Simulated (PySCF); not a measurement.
# SbP: changing the method, part 2 of 3

PySCF 2.14.0; each run moves one setting of the base script, with the edits that it forces.

## Step 6: Geometry optimisation

Run 4 changes step after the SCF: frequency → optimize.

input.py

```python
from pyscf import gto, scf
from pyscf.geomopt.geometric_solver import optimize

mol = gto.M(
    atom='Sb 0 0 0; P 0 0 2.552',
    basis='def2-svpd',
    ecp={'Sb': 'def2-svpd'},
    charge=0,
    spin=0,
    verbose=4,
)
mf = scf.RHF(mol)
mf.kernel()
mol_eq = optimize(mf, maxsteps=30)
print('optimised geometry (angstrom)')
print(mol_eq.tostring('raw'))
print('orbital energies (hartree):', mf.mo_energy[..., max(0, mol.nelec[1]-3):mol.nelec[0]+3].round(4))
```

On the command line:

```sh
OMP_NUM_THREADS=1 python input.py
```

Output:

```text
[lines on the frontier levels of each cycle are left out]
[... 36 set-up lines left out, the same as in an earlier log ...]
init E= -553.66344615735
cycle= 1 E= -577.670155092647  delta_E=  -24  |g|= 2.27  |ddm|= 9.54
cycle= 2 E= -575.652157803596  delta_E= 2.02  |g|= 2.91  |ddm|=   14
cycle= 3 E= -579.744242084875  delta_E= -4.09  |g|= 0.365  |ddm|=   13
cycle= 4 E= -579.747050156277  delta_E= -0.00281  |g|= 0.398  |ddm|= 0.97
cycle= 5 E= -579.81128049787  delta_E= -0.0642  |g|= 0.109  |ddm|= 0.387
cycle= 6 E= -579.816979855554  delta_E= -0.0057  |g|= 0.0105  |ddm|= 0.158
cycle= 7 E= -579.817027286963  delta_E= -4.74e-05  |g|= 0.00981  |ddm|= 0.031
cycle= 8 E= -579.817073455449  delta_E= -4.62e-05  |g|= 0.000916  |ddm|= 0.0137
cycle= 9 E= -579.817074078568  delta_E= -6.23e-07  |g|= 0.000231  |ddm|= 0.00253
cycle= 10 E= -579.817074146188  delta_E= -6.76e-08  |g|= 0.000111  |ddm|= 0.000836
cycle= 11 E= -579.817074163743  delta_E= -1.76e-08  |g|= 4.74e-05  |ddm|= 0.000429
cycle= 12 E= -579.817074168801  delta_E= -5.06e-09  |g|= 8.43e-06  |ddm|= 0.000341
cycle= 13 E= -579.817074169001  delta_E= -2e-10  |g|= 1.52e-06  |ddm|= 7.76e-05
Extra cycle  E= -579.817074169001  delta_E= 1.14e-13  |g|= 1.43e-06  |ddm|= 4.84e-06
converged SCF energy = -579.817074169001
Create scanner for <class 'pyscf.grad.rhf.Gradients'>
Create scanner for <class 'pyscf.scf.hf.RHF'>
input.py

Current date and time:

#|     Arguments passed to driver run_optimizer():      |#
logIni                    <dir>
maxiter                   30
----------------------------------------------------------
Custom engine selected.
Bonds will be generated from interatomic distances less than 1.20 times sum of covalent radii
6 internal coordinates being used (instead of 6 Cartesians)
Internal coordinate system (atoms numbered from 1):
Distance 1-2
Translation-X 1-2
Translation-Y 1-2
Translation-Z 1-2
Rotation-A 1-2
Rotation-B 1-2
Rotation-C 1-2
> ===== Optimization Info: ====
> Job type: Energy minimization
> Maximum number of optimization cycles: 30
> Initial / maximum trust radius (Angstrom): 0.100 / 0.300
> Convergence Criteria:
> Will converge when all 5 criteria are reached:
>  |Delta-E| < 1.00e-06
>  RMS-Grad  < 3.00e-04
>  Max-Grad  < 4.50e-04
>  RMS-Disp  < 1.20e-03
>  Max-Disp  < 1.80e-03
> === End Optimization Info ===

Geometry optimization cycle 1
Cartesian coordinates (Angstrom)
 Atom        New coordinates             dX        dY        dZ
  Sb   0.000000   0.000000   0.000000    0.000000  0.000000  0.000000
   P   0.000000   0.000000   2.552000    0.000000  0.000000  0.000000

WARN: Mole.unit (angstrom) is changed to Bohr

New geometry
   1 Sb     0.000000000000   0.000000000000   0.000000000000 AA    0.000000000000   0.000000000000   0.000000000000 Bohr
   2 P      0.000000000000   0.000000000000   2.552000000000 AA    0.000000000000   0.000000000000   4.822581069890 Bohr

******** <class 'pyscf.scf.hf.RHF_Scanner'> ********
method = RHF_Scanner
initial guess = minao
damping factor = 0
level_shift factor = 0
DIIS = <class 'pyscf.scf.diis.CDIIS'>
diis_start_cycle = 1
diis_space = 8
diis_damp = 0
SCF conv_tol = 1e-09
SCF conv_tol_grad = None
SCF max_cycles = 50
direct_scf = True
direct_scf_tol = 1e-13
Set gradient conv threshold to 3.16228e-05
init E= -579.817074169001
cycle= 1 E= -579.817074169  delta_E= 1.02e-12  |g|= 2.41e-06  |ddm|= 4.67e-06
Extra cycle  E= -579.817074168995  delta_E= 5.12e-12  |g|= 3.83e-06  |ddm|= 7.75e-06
converged SCF energy = -579.817074168995

******** <class 'pyscf.grad.rhf.Gradients_Scanner'> for <class 'pyscf.scf.hf.RHF_Scanner'> ********
unit = Eh/Bohr
--------------- RHF_Scanner gradients ---------------
         x                y                z
0 Sb    -0.0000000000     0.0000000000    -0.1202714126
1 P     0.0000000000    -0.0000000000     0.1202714126
----------------------------------------------
cycle 1: E = -579.817074169  dE = -579.817  norm(grad) = 0.170089
Step    0 : Gradient = 1.203e-01/1.203e-01 (rms/max) Energy = -579.8170741690
Hessian Eigenvalues: 5.00000e-02 5.00000e-02 5.00000e-02 ... 5.00000e-02 5.00000e-02 8.29626e-02

Geometry optimization cycle 2
Cartesian coordinates (Angstrom)
 Atom        New coordinates             dX        dY        dZ
  Sb   0.000000  -0.000000   0.100000    0.000000 -0.000000  0.100000
   P  -0.000000   0.000000   2.452000   -0.000000  0.000000 -0.100000
New geometry
   1 Sb     0.000000000000  -0.000000000000   0.100000000003 AA    0.000000000000  -0.000000000000   0.188972612463 Bohr
   2 P     -0.000000000000   0.000000000000   2.451999999997 AA   -0.000000000000   0.000000000000   4.633608457428 Bohr

******** <class 'pyscf.scf.hf.RHF_Scanner'> ********
method = RHF_Scanner
initial guess = minao
damping factor = 0
level_shift factor = 0
DIIS = <class 'pyscf.scf.diis.CDIIS'>
diis_start_cycle = 1
diis_space = 8
diis_damp = 0
SCF conv_tol = 1e-09
SCF conv_tol_grad = None
SCF max_cycles = 50
direct_scf = True
direct_scf_tol = 1e-13
Set gradient conv threshold to 3.16228e-05
init E= -579.957754804317
cycle= 1 E= -579.854766487644  delta_E= 0.103  |g|= 0.0636  |ddm|= 0.194
cycle= 2 E= -579.856278754224  delta_E= -0.00151  |g|= 0.0339  |ddm|= 0.152
cycle= 3 E= -579.856627869006  delta_E= -0.000349  |g|= 0.0154  |ddm|= 0.0623
cycle= 4 E= -579.856727531525  delta_E= -9.97e-05  |g|= 0.00291  |ddm|= 0.0244
cycle= 5 E= -579.856731923587  delta_E= -4.39e-06  |g|= 0.000468  |ddm|= 0.00712
cycle= 6 E= -579.856732086808  delta_E= -1.63e-07  |g|= 6.26e-05  |ddm|= 0.00153
cycle= 7 E= -579.85673208969  delta_E= -2.88e-09  |g|= 8.37e-06  |ddm|= 0.000259
cycle= 8 E= -579.856732089739  delta_E= -4.91e-11  |g|= 3.35e-06  |ddm|= 3.19e-05
Extra cycle  E= -579.856732089747  delta_E= -7.84e-12  |g|= 2.29e-06  |ddm|= 1.06e-05
converged SCF energy = -579.856732089747

******** <class 'pyscf.grad.rhf.Gradients_Scanner'> for <class 'pyscf.scf.hf.RHF_Scanner'> ********
unit = Eh/Bohr
--------------- RHF_Scanner gradients ---------------
         x                y                z
0 Sb    -0.0000000000     0.0000000000    -0.0834109607
1 P     0.0000000000    -0.0000000000     0.0834109607
----------------------------------------------
cycle 2: E = -579.85673209  dE = -0.0396579  norm(grad) = 0.117961
Step    1 : Displace = 1.000e-01/1.000e-01 (rms/max) Trust = 1.000e-01 (=) Grad = 8.341e-02/8.341e-02 (rms/max) E (change) = -579.8567320897 (-3.966e-02) Quality = 1.003
Hessian Eigenvalues: 5.00000e-02 5.00000e-02 5.00000e-02 ... 5.00000e-02 5.00000e-02 9.75286e-02

Geometry optimization cycle 3
Cartesian coordinates (Angstrom)
 Atom        New coordinates             dX        dY        dZ
  Sb   0.000000  -0.000000   0.241421    0.000000 -0.000000  0.141421
   P  -0.000000   0.000000   2.310579   -0.000000  0.000000 -0.141421
New geometry
   1 Sb     0.000000000000  -0.000000000000   0.241421356245 AA    0.000000000000  -0.000000000000   0.456220243924 Bohr
   2 P     -0.000000000000   0.000000000000   2.310578643755 AA   -0.000000000000   0.000000000000   4.366360825966 Bohr

******** <class 'pyscf.scf.hf.RHF_Scanner'> ********
method = RHF_Scanner
initial guess = minao
damping factor = 0
level_shift factor = 0
DIIS = <class 'pyscf.scf.diis.CDIIS'>
diis_start_cycle = 1
diis_space = 8
diis_damp = 0
SCF conv_tol = 1e-09
SCF conv_tol_grad = None
SCF max_cycles = 50
direct_scf = True
direct_scf_tol = 1e-13
Set gradient conv threshold to 3.16228e-05
init E= -580.050319548415
cycle= 1 E= -579.863799658886  delta_E= 0.187  |g|= 0.0904  |ddm|= 0.337
cycle= 2 E= -579.867158735046  delta_E= -0.00336  |g|= 0.0395  |ddm|= 0.21
cycle= 3 E= -579.867626705433  delta_E= -0.000468  |g|= 0.0102  |ddm|= 0.0704
cycle= 4 E= -579.867665081927  delta_E= -3.84e-05  |g|= 0.00479  |ddm|= 0.0249
cycle= 5 E= -579.867674267017  delta_E= -9.19e-06  |g|= 0.000503  |ddm|= 0.00893
cycle= 6 E= -579.867674470799  delta_E= -2.04e-07  |g|= 8.29e-05  |ddm|= 0.00214
cycle= 7 E= -579.867674476225  delta_E= -5.43e-09  |g|= 1.43e-05  |ddm|= 0.000398
cycle= 8 E= -579.867674476421  delta_E= -1.96e-10  |g|= 5.9e-06  |ddm|= 7.32e-05
Extra cycle  E= -579.867674476447  delta_E= -2.55e-11  |g|= 3.03e-06  |ddm|= 1.97e-05
converged SCF energy = -579.867674476447

******** <class 'pyscf.grad.rhf.Gradients_Scanner'> for <class 'pyscf.scf.hf.RHF_Scanner'> ********
unit = Eh/Bohr
--------------- RHF_Scanner gradients ---------------
         x                y                z
0 Sb    -0.0000000000     0.0000000000     0.0707147087
1 P     0.0000000000    -0.0000000000    -0.0707147087
----------------------------------------------
cycle 3: E = -579.867674476  dE = -0.0109424  norm(grad) = 0.100006
Step    2 : Displace = 1.414e-01/1.414e-01 (rms/max) Trust = 1.414e-01 (+) Grad = 7.071e-02/7.071e-02 (rms/max) E (change) = -579.8676744764 (-1.094e-02) Quality = 0.357
Hessian Eigenvalues: 5.00000e-02 5.00000e-02 5.00000e-02 ... 5.00000e-02 5.00000e-02 2.88357e-01

Geometry optimization cycle 4
Cartesian coordinates (Angstrom)
 Atom        New coordinates             dX        dY        dZ
  Sb   0.000000  -0.000000   0.176536    0.000000 -0.000000 -0.064886
   P  -0.000000   0.000000   2.375464   -0.000000  0.000000  0.064886
New geometry
   1 Sb     0.000000000000  -0.000000000000   0.176535539060 AA    0.000000000000  -0.000000000000   0.333603820075 Bohr
   2 P     -0.000000000000   0.000000000000   2.375464460941 AA   -0.000000000000   0.000000000000   4.488977249815 Bohr

******** <class 'pyscf.scf.hf.RHF_Scanner'> ********
method = RHF_Scanner
initial guess = minao
damping factor = 0
level_shift factor = 0
DIIS = <class 'pyscf.scf.diis.CDIIS'>
diis_start_cycle = 1
diis_space = 8
diis_damp = 0
SCF conv_tol = 1e-09
SCF conv_tol_grad = None
SCF max_cycles = 50
direct_scf = True
direct_scf_tol = 1e-13
Set gradient conv threshold to 3.16228e-05
init E= -579.803470134532
cycle= 1 E= -579.871972313178  delta_E= -0.0685  |g|= 0.0416  |ddm|= 0.164
cycle= 2 E= -579.872710480396  delta_E= -0.000738  |g|= 0.0174  |ddm|= 0.0947
cycle= 3 E= -579.872800754788  delta_E= -9.03e-05  |g|= 0.00561  |ddm|= 0.0315
cycle= 4 E= -579.872812873036  delta_E= -1.21e-05  |g|= 0.00263  |ddm|= 0.012
cycle= 5 E= -579.872815728709  delta_E= -2.86e-06  |g|= 0.000289  |ddm|= 0.00453
cycle= 6 E= -579.872815792172  delta_E= -6.35e-08  |g|= 4.61e-05  |ddm|= 0.00104
cycle= 7 E= -579.872815794027  delta_E= -1.85e-09  |g|= 1.23e-05  |ddm|= 0.000223
cycle= 8 E= -579.87281579418  delta_E= -1.53e-10  |g|= 4.86e-06  |ddm|= 5.23e-05
Extra cycle  E= -579.872815794203  delta_E= -2.29e-11  |g|= 2.65e-06  |ddm|= 1.57e-05
converged SCF energy = -579.872815794203

******** <class 'pyscf.grad.rhf.Gradients_Scanner'> for <class 'pyscf.scf.hf.RHF_Scanner'> ********
unit = Eh/Bohr
--------------- RHF_Scanner gradients ---------------
         x                y                z
0 Sb     0.0000000000    -0.0000000000    -0.0212406267
1 P    -0.0000000000     0.0000000000     0.0212406267
----------------------------------------------
cycle 4: E = -579.872815794  dE = -0.00514132  norm(grad) = 0.0300388
Step    3 : Displace = 6.489e-02/6.489e-02 (rms/max) Trust = 1.414e-01 (=) Grad = 2.124e-02/2.124e-02 (rms/max) E (change) = -579.8728157942 (-5.141e-03) Quality = 0.593
Hessian Eigenvalues: 5.00000e-02 5.00000e-02 5.00000e-02 ... 5.00000e-02 5.00000e-02 3.74972e-01

Geometry optimization cycle 5
Cartesian coordinates (Angstrom)
 Atom        New coordinates             dX        dY        dZ
  Sb   0.000000   0.000000   0.191523   -0.000000  0.000000  0.014988
   P  -0.000000  -0.000000   2.360477    0.000000 -0.000000 -0.014988
New geometry
   1 Sb     0.000000000000   0.000000000000   0.191523417863 AA    0.000000000000   0.000000000000   0.361926806202 Bohr
   2 P     -0.000000000000  -0.000000000000   2.360476582137 AA   -0.000000000000  -0.000000000000   4.460654263689 Bohr

******** <class 'pyscf.scf.hf.RHF_Scanner'> ********
method = RHF_Scanner
initial guess = minao
damping factor = 0
level_shift factor = 0
DIIS = <class 'pyscf.scf.diis.CDIIS'>
diis_start_cycle = 1
diis_space = 8
diis_damp = 0
SCF conv_tol = 1e-09
SCF conv_tol_grad = None
SCF max_cycles = 50
direct_scf = True
direct_scf_tol = 1e-13
Set gradient conv threshold to 3.16228e-05
init E= -579.890705577101
cycle= 1 E= -579.873491085484  delta_E= 0.0172  |g|= 0.00971  |ddm|= 0.0365
cycle= 2 E= -579.87353013565  delta_E= -3.91e-05  |g|= 0.00428  |ddm|= 0.0224
cycle= 3 E= -579.873535679537  delta_E= -5.54e-06  |g|= 0.00136  |ddm|= 0.0077
cycle= 4 E= -579.873536399382  delta_E= -7.2e-07  |g|= 0.00055  |ddm|= 0.00284
cycle= 5 E= -579.873536525472  delta_E= -1.26e-07  |g|= 6.26e-05  |ddm|= 0.00102
cycle= 6 E= -579.873536528436  delta_E= -2.96e-09  |g|= 8.98e-06  |ddm|= 0.000232
cycle= 7 E= -579.8735365285  delta_E= -6.41e-11  |g|= 1.23e-06  |ddm|= 4.45e-05
Extra cycle  E= -579.8735365285  delta_E= -2.27e-13  |g|= 5.72e-07  |ddm|= 5.62e-06
converged SCF energy = -579.8735365285

******** <class 'pyscf.grad.rhf.Gradients_Scanner'> for <class 'pyscf.scf.hf.RHF_Scanner'> ********
unit = Eh/Bohr
--------------- RHF_Scanner gradients ---------------
         x                y                z
0 Sb     0.0000000000    -0.0000000000    -0.0038667574
1 P    -0.0000000000     0.0000000000     0.0038667574
----------------------------------------------
cycle 5: E = -579.873536529  dE = -0.000720734  norm(grad) = 0.00546842
Step    4 : Displace = 1.499e-02/1.499e-02 (rms/max) Trust = 1.414e-01 (=) Grad = 3.867e-03/3.867e-03 (rms/max) E (change) = -579.8735365285 (-7.207e-04) Quality = 1.198
Hessian Eigenvalues: 5.00000e-02 5.00000e-02 5.00000e-02 ... 5.00000e-02 5.00000e-02 3.06710e-01

Geometry optimization cycle 6
Cartesian coordinates (Angstrom)
 Atom        New coordinates             dX        dY        dZ
  Sb   0.000000   0.000000   0.194859   -0.000000  0.000000  0.003336
   P  -0.000000  -0.000000   2.357141    0.000000 -0.000000 -0.003336
New geometry
   1 Sb     0.000000000000   0.000000000000   0.194859145270 AA    0.000000000000   0.000000000000   0.368230417427 Bohr
   2 P     -0.000000000000  -0.000000000000   2.357140854730 AA   -0.000000000000  -0.000000000000   4.454350652463 Bohr

******** <class 'pyscf.scf.hf.RHF_Scanner'> ********
method = RHF_Scanner
initial guess = minao
damping factor = 0
level_shift factor = 0
DIIS = <class 'pyscf.scf.diis.CDIIS'>
diis_start_cycle = 1
diis_space = 8
diis_damp = 0
SCF conv_tol = 1e-09
SCF conv_tol_grad = None
SCF max_cycles = 50
direct_scf = True
direct_scf_tol = 1e-13
Set gradient conv threshold to 3.16228e-05
init E= -579.877371619051
cycle= 1 E= -579.873556987007  delta_E= 0.00381  |g|= 0.00215  |ddm|= 0.00824
cycle= 2 E= -579.87355892352  delta_E= -1.94e-06  |g|= 0.000935  |ddm|= 0.00494
cycle= 3 E= -579.873559186574  delta_E= -2.63e-07  |g|= 0.00029  |ddm|= 0.00168
cycle= 4 E= -579.873559219063  delta_E= -3.25e-08  |g|= 0.000125  |ddm|= 0.00062
cycle= 5 E= -579.873559225495  delta_E= -6.43e-09  |g|= 1.39e-05  |ddm|= 0.000226
cycle= 6 E= -579.873559225643  delta_E= -1.47e-10  |g|= 2.04e-06  |ddm|= 5.18e-05
Extra cycle  E= -579.873559225646  delta_E= -3.18e-12  |g|= 7.05e-07  |ddm|= 7.97e-06
converged SCF energy = -579.873559225646

******** <class 'pyscf.grad.rhf.Gradients_Scanner'> for <class 'pyscf.scf.hf.RHF_Scanner'> ********
unit = Eh/Bohr
--------------- RHF_Scanner gradients ---------------
         x                y                z
0 Sb     0.0000000000     0.0000000000     0.0002840711
1 P    -0.0000000000    -0.0000000000    -0.0002840711
----------------------------------------------
cycle 6: E = -579.873559226  dE = -2.26971e-05  norm(grad) = 0.000401737
Step    5 : Displace = 3.336e-03/3.336e-03 (rms/max) Trust = 2.000e-01 (+) Grad = 2.841e-04/2.841e-04 (rms/max) E (change) = -579.8735592256 (-2.270e-05) Quality = 0.931
Hessian Eigenvalues: 5.00000e-02 5.00000e-02 5.00000e-02 ... 5.00000e-02 5.00000e-02 3.29242e-01

Geometry optimization cycle 7
Cartesian coordinates (Angstrom)
 Atom        New coordinates             dX        dY        dZ
  Sb   0.000000   0.000000   0.194631   -0.000000 -0.000000 -0.000228
   P  -0.000000  -0.000000   2.357369    0.000000  0.000000  0.000228
New geometry
   1 Sb     0.000000000000   0.000000000000   0.194630857399 AA    0.000000000000   0.000000000000   0.367799015874 Bohr
   2 P     -0.000000000000  -0.000000000000   2.357369142600 AA   -0.000000000000  -0.000000000000   4.454782054016 Bohr

******** <class 'pyscf.scf.hf.RHF_Scanner'> ********
method = RHF_Scanner
initial guess = minao
damping factor = 0
level_shift factor = 0
DIIS = <class 'pyscf.scf.diis.CDIIS'>
diis_start_cycle = 1
diis_space = 8
diis_damp = 0
SCF conv_tol = 1e-09
SCF conv_tol_grad = None
SCF max_cycles = 50
direct_scf = True
direct_scf_tol = 1e-13
Set gradient conv threshold to 3.16228e-05
init E= -579.873299054232
cycle= 1 E= -579.873559336128  delta_E= -0.00026  |g|= 0.000147  |ddm|= 0.000564
cycle= 2 E= -579.87355934519  delta_E= -9.06e-09  |g|= 6.37e-05  |ddm|= 0.000338
cycle= 3 E= -579.873559346411  delta_E= -1.22e-09  |g|= 1.97e-05  |ddm|= 0.000115
cycle= 4 E= -579.87355934656  delta_E= -1.49e-10  |g|= 8.55e-06  |ddm|= 4.23e-05
Extra cycle  E= -579.873559346565  delta_E= -5.46e-12  |g|= 7.62e-06  |ddm|= 2.33e-05
converged SCF energy = -579.873559346565

******** <class 'pyscf.grad.rhf.Gradients_Scanner'> for <class 'pyscf.scf.hf.RHF_Scanner'> ********
unit = Eh/Bohr
--------------- RHF_Scanner gradients ---------------
         x                y                z
0 Sb    -0.0000000000    -0.0000000000    -0.0000036303
1 P     0.0000000000     0.0000000000     0.0000036303
----------------------------------------------
cycle 7: E = -579.873559347  dE = -1.2092e-07  norm(grad) = 5.13397e-06
Step    6 : Displace = 2.283e-04/2.283e-04 (rms/max) Trust = 2.828e-01 (+) Grad = 3.630e-06/3.630e-06 (rms/max) E (change) = -579.8735593466 (-1.209e-07) Quality = 0.987
Hessian Eigenvalues: 5.00000e-02 5.00000e-02 5.00000e-02 ... 5.00000e-02 5.00000e-02 3.29242e-01
Converged! =D

    #| If this code has benefited your research, please support us by citing: |#
    #| Wang, L.-P.; Song, C.C. (2016) "Geometry optimization made simple with |#
    #| translation and rotation coordinates", J. Chem, Phys. 144, 214108.     |#
    #|                                     |#
optimised geometry (angstrom)
Sb          0.00000000        0.00000000        0.19463086
P          -0.00000000       -0.00000000        2.35736914
orbital energies (hartree): [-0.3519 -0.2931 -0.2931 -0.0268 -0.0268  0.0689]
```

It took 11 s on 1 thread of Arm Neoverse V2, shared host.

This run: at the starting geometry E(SCF) = -579.817074 Eh (no change), 13 cycles, optimised bond 2.163 Å in 7 steps; the optimisation lowers the energy by 1.537 eV.

Step by step:

```csv
step,energy from step 1 (hartree)
1,0.000000
2,-0.039658
3,-0.050600
4,-0.055742
5,-0.056462
6,-0.056485
7,-0.056485
```

The bond:

```csv
bond,before (Å),after (Å),change (Å)
Sb1–P2,2.552,2.163,-0.389
```

(Continued in part 3 of 3.)
